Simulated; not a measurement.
# Ca2P: the cost of one run

Computed with an electronic-structure code (DFT PBE, scalar-relativistic, plane waves, PAW, unless a step's input says otherwise).

## (1) The system as given

The structure is tetragonal, space group P4/nmm (No. 129). The conventional cell has a = 4.470 Å, b = 4.470 Å, c = 6.820 Å, α = 90.00°, β = 90.00°, γ = 90.00°. Around Ca (site symmetry -4m2) lie 8 Ca at 2.90 to 3.16 Å and 4 P at 3.03 Å. Ca (site symmetry 4mm) has 4 Ca at 2.90 Å and 5 P at 2.93 to 3.17 Å as nearest neighbours. Around P (site symmetry 4mm) lie 9 Ca at 2.93 to 3.17 Å.

Structure file:

```cif
data_structure
_symmetry_space_group_name_H-M 'P4/nmm:1'
_symmetry_Int_Tables_number 129
_cell_length_a 4.4701
_cell_length_b 4.4701
_cell_length_c 6.8205
_cell_angle_alpha 90.000
_cell_angle_beta 90.000
_cell_angle_gamma 90.000
_cell_volume 136.28
loop_
_atom_site_label
_atom_site_type_symbol
_atom_site_symmetry_multiplicity
_atom_site_Wyckoff_symbol
_atom_site_fract_x
_atom_site_fract_y
_atom_site_fract_z
_atom_site_occupancy
Ca1 Ca 2 a 0.00000 0.00000 0.00000 1
Ca2 Ca 2 c 0.00000 0.50000 0.27000 1
P1 P 2 c 0.00000 0.50000 0.70000 1
```

This is candidate A: Cu2Sb type (P4/nmm, No. 129).

(A quick probe on a coarse mesh, which set the mesh and smearing, is not shown.)

## (3) Rough relaxation on the coarse mesh (candidate A)

Contents of input.yaml:

```yaml
crystal:
  lattice:
    - [4.4700777702, 0.0, 0.0]
    - [0.0, 4.4700777702, 0.0]
    - [0.0, 0.0, 6.8204518282]
  atoms:
    - { symbol: Ca, position: [0.0, 0.0, 0.0] }
    - { symbol: Ca, position: [0.5, 0.5, 0.0] }
    - { symbol: Ca, position: [0.0, 0.5, 0.27] }
    - { symbol: Ca, position: [0.5, 0.0, 0.73] }
    - { symbol: P, position: [0.0, 0.5, 0.7] }
    - { symbol: P, position: [0.5, 0.0, 0.3] }
basis:
  ecutwfc: 420
kpoints:
  mp_grid: { grid: [4, 4, 4] }
hamiltonian:
  xc: pbe
scf:
  occupations: { method: gaussian, width: 0.1 }
  lower_state_search: "off"
output:
  forces: true
  stress: true
  eigenvalues: true
relax:
  adjacent_minimum: "off"
  f_tol: 0.04
  max_steps: 70
  cell: { stress_tol: 0.4 }
```

On the command line:

```bash
$ dft run input.yaml --threads 1 --pin off --max-ram 2560MiB --backend cpu --events-out ev --progress --plain --runs-dir out
```

**Question.** How long does this run take on 1 thread of Arm Neoverse V2, shared host, and how much memory does it need?

About 38 s, with a peak of 0.38 GiB.
